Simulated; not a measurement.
# A B vacancy in wurtzite BN, 95 atoms, charge −3, part 2 of 2

PAW.

### Step 5. Single point with HSE06

in.yaml reads:

```yaml
crystal:
  lattice:
    - [7.622990, 0.000000, 0.000000]
    - [0.000000, 8.802271, 0.000000]
    - [0.000000, 0.000000, 8.406582]
  atoms:
    - { symbol: B, position: [0.000039, 0.167453, 0.999807] }
    - { symbol: B, position: [0.000135, 0.171261, 0.495187] }
    - { symbol: B, position: [0.333449, 0.167449, 0.999803] }
    - { symbol: B, position: [0.333255, 0.171164, 0.495124] }
    - { symbol: B, position: [0.166752, 0.415687, 0.000282] }
    - { symbol: B, position: [0.166809, 0.407864, 0.493210] }
    - { symbol: B, position: [0.999753, 0.665662, 0.001458] }
    - { symbol: B, position: [0.995555, 0.659079, 0.499524] }
    - { symbol: B, position: [0.666751, 0.165845, 0.001897] }
    - { symbol: B, position: [0.666783, 0.168128, 0.497297] }
    - { symbol: B, position: [0.499839, 0.416336, 0.003950] }
    - { symbol: B, position: [0.333797, 0.665668, 0.001466] }
    - { symbol: B, position: [0.338055, 0.659043, 0.499515] }
    - { symbol: B, position: [0.166746, 0.916626, 0.999645] }
    - { symbol: B, position: [0.166692, 0.913839, 0.498332] }
    - { symbol: B, position: [0.833721, 0.416314, 0.003937] }
    - { symbol: B, position: [0.666783, 0.446933, 0.518479] }
    - { symbol: B, position: [0.666776, 0.667276, 0.002021] }
    - { symbol: B, position: [0.666812, 0.678752, 0.496721] }
    - { symbol: B, position: [0.499641, 0.917135, 0.999876] }
    - { symbol: B, position: [0.498146, 0.918500, 0.498479] }
    - { symbol: B, position: [0.833858, 0.917128, 0.999886] }
    - { symbol: B, position: [0.835365, 0.918485, 0.498478] }
    - { symbol: B, position: [0.166674, 0.082101, 0.251041] }
    - { symbol: B, position: [0.166699, 0.085614, 0.747775] }
    - { symbol: B, position: [0.000889, 0.332293, 0.257272] }
    - { symbol: B, position: [0.995101, 0.336642, 0.742868] }
    - { symbol: B, position: [0.499181, 0.082835, 0.250539] }
    - { symbol: B, position: [0.499817, 0.085138, 0.748125] }
    - { symbol: B, position: [0.332372, 0.332291, 0.257227] }
    - { symbol: B, position: [0.338327, 0.336626, 0.742892] }
    - { symbol: B, position: [0.166731, 0.580529, 0.251216] }
    - { symbol: B, position: [0.166727, 0.581180, 0.747876] }
    - { symbol: B, position: [0.000086, 0.831004, 0.250742] }
    - { symbol: B, position: [0.000068, 0.832288, 0.748802] }
    - { symbol: B, position: [0.834151, 0.082834, 0.250555] }
    - { symbol: B, position: [0.833567, 0.085122, 0.748145] }
    - { symbol: B, position: [0.666635, 0.330217, 0.253111] }
    - { symbol: B, position: [0.666691, 0.335120, 0.758313] }
    - { symbol: B, position: [0.502908, 0.581494, 0.254421] }
    - { symbol: B, position: [0.502481, 0.582554, 0.751520] }
    - { symbol: B, position: [0.333297, 0.831026, 0.250745] }
    - { symbol: B, position: [0.333342, 0.832287, 0.748785] }
    - { symbol: B, position: [0.830534, 0.581498, 0.254396] }
    - { symbol: B, position: [0.830986, 0.582547, 0.751521] }
    - { symbol: B, position: [0.666700, 0.833862, 0.249883] }
    - { symbol: B, position: [0.666706, 0.835287, 0.750166] }
    - { symbol: N, position: [0.999921, 0.164769, 0.185448] }
    - { symbol: N, position: [0.999481, 0.167834, 0.685796] }
    - { symbol: N, position: [0.333493, 0.164751, 0.185408] }
    - { symbol: N, position: [0.334040, 0.167853, 0.685780] }
    - { symbol: N, position: [0.166737, 0.416496, 0.185339] }
    - { symbol: N, position: [0.166765, 0.416440, 0.685442] }
    - { symbol: N, position: [0.999931, 0.665617, 0.188223] }
    - { symbol: N, position: [0.999337, 0.665295, 0.687456] }
    - { symbol: N, position: [0.666716, 0.163193, 0.186135] }
    - { symbol: N, position: [0.666761, 0.167255, 0.687505] }
    - { symbol: N, position: [0.500063, 0.416777, 0.188010] }
    - { symbol: N, position: [0.510544, 0.420189, 0.695212] }
    - { symbol: N, position: [0.333617, 0.665652, 0.188246] }
    - { symbol: N, position: [0.334230, 0.665257, 0.687480] }
    - { symbol: N, position: [0.166736, 0.914825, 0.186499] }
    - { symbol: N, position: [0.166746, 0.916109, 0.686851] }
    - { symbol: N, position: [0.833438, 0.416748, 0.188038] }
    - { symbol: N, position: [0.822930, 0.420194, 0.695156] }
    - { symbol: N, position: [0.666775, 0.667743, 0.186652] }
    - { symbol: N, position: [0.666770, 0.672068, 0.689245] }
    - { symbol: N, position: [0.499454, 0.915631, 0.186509] }
    - { symbol: N, position: [0.499316, 0.917539, 0.686963] }
    - { symbol: N, position: [0.834028, 0.915619, 0.186514] }
    - { symbol: N, position: [0.834199, 0.917538, 0.686969] }
    - { symbol: N, position: [0.166651, 0.075992, 0.436266] }
    - { symbol: N, position: [0.166677, 0.083247, 0.936106] }
    - { symbol: N, position: [0.009199, 0.325767, 0.432027] }
    - { symbol: N, position: [0.999406, 0.333567, 0.936583] }
    - { symbol: N, position: [0.497999, 0.080822, 0.436181] }
    - { symbol: N, position: [0.499728, 0.083123, 0.936508] }
    - { symbol: N, position: [0.324111, 0.325670, 0.431920] }
    - { symbol: N, position: [0.333983, 0.333586, 0.936586] }
    - { symbol: N, position: [0.166774, 0.580189, 0.436357] }
    - { symbol: N, position: [0.166709, 0.583140, 0.936991] }
    - { symbol: N, position: [0.999678, 0.829843, 0.437300] }
    - { symbol: N, position: [0.000072, 0.832944, 0.936967] }
    - { symbol: N, position: [0.835290, 0.080821, 0.436180] }
    - { symbol: N, position: [0.833630, 0.083117, 0.936529] }
    - { symbol: N, position: [0.666541, 0.317843, 0.425666] }
    - { symbol: N, position: [0.666717, 0.331391, 0.943935] }
    - { symbol: N, position: [0.510776, 0.590872, 0.436621] }
    - { symbol: N, position: [0.500540, 0.584712, 0.939833] }
    - { symbol: N, position: [0.333679, 0.829890, 0.437318] }
    - { symbol: N, position: [0.333287, 0.832943, 0.936953] }
    - { symbol: N, position: [0.822718, 0.590777, 0.436611] }
    - { symbol: N, position: [0.832891, 0.584690, 0.939814] }
    - { symbol: N, position: [0.666708, 0.841574, 0.436520] }
    - { symbol: N, position: [0.666682, 0.834692, 0.937606] }
  symmetry: { detect: false }
kpoints:
  mp_grid: { grid: [1, 1, 1], shift: [0.25, 0.25, 0.25] }
hamiltonian:
  xc: hse06
total_charge: -3
scf:
  occupations: { method: fermi_dirac, width: 0.01 }
output:
  forces: true
  eigenvalues: true
  populations: true
  charged_corrections: { epsilon: 7 }
  eigenstates: { kpoints: [[0.25, 0.25, 0.25]], e_range: [-6.0, 6.0], localisation: true }
```

Launch:

```bash
$ dft run in.yaml --threads 8 --pin off --max-ram 118750MiB --runs-dir r --events-out ev --progress --plain --backend cuda --devices 0, --max-vram 170GiB
```

The log of this run was not kept. Its report gave:

```tsv
item	value
plane waves	11009
k points	1
bands	287
electrons	384
SCF iterations	16
outer exchange loops	2
free energy (eV)	-25831.3660
E at zero smearing (eV)	-25831.3660
Fermi energy (eV)	14.741
largest force (eV/Å)	0.284 on atom 17
monopole term (eV)	3.161
```

Wall time 9.8 s (1 × NVIDIA GB200 with 8 threads of Arm Neoverse-V2, shared host); peak host memory 2.7 GiB.

At the single k point (¼, ¼, ¼) the filled levels end at 12.472 eV and the empty ones begin at 17.010 eV, a spacing of 4.54 eV.

The states next to the gap (eigenstates.tsv), from the top filled level:

```tsv
level (eV)	spin	filling	atoms sharing it	main element	its share	largest atom
0.00	both	2.00	5.4	N	0.87	N74 (0.29)
4.54	both	0.00	11.0	B	0.58	B17 (0.27)
```

### Step 6. Summary of results

The summary covers parts 1 to 2.

| level | time | top filled to lowest empty (eV) |
| --- | --- | --- |
| PBEsol, relaxation | 3.5 s (GPU) | 4.21 |
| HSE06 | 9.9 s (GPU) | 5.84 |
| HSE06, at the band's top | 9.8 s (GPU) | 4.54 |

| quantity | value |
| --- | --- |
| relaxation | 5 recorded steps, 4.62 eV gained |
| largest shift | 0.17 Å (N86) |
| barrier forwards, backwards | 3.65, 3.65 eV |
| jump | B by 2.45 Å |
| band iterations | 9 |
| top less start by HSE06 | 3.97 eV |

**Reading.** Relaxation gains 4.62 eV, with shifts up to 0.17 Å (N86). The PBEsol barrier is 3.65 eV forwards and 3.65 eV back, about 141 times kT at 300 K, without charge corrections. The cell's size and k points aren't converged for it. The program's check left the order of the top open. On the same two geometries HSE06 gives 3.97 eV. At the same k points, PBEsol gives a spacing 1.63 eV smaller than the 5.84 eV of HSE06. In a defect cell this spacing can involve defect levels, so it need not be the gap.
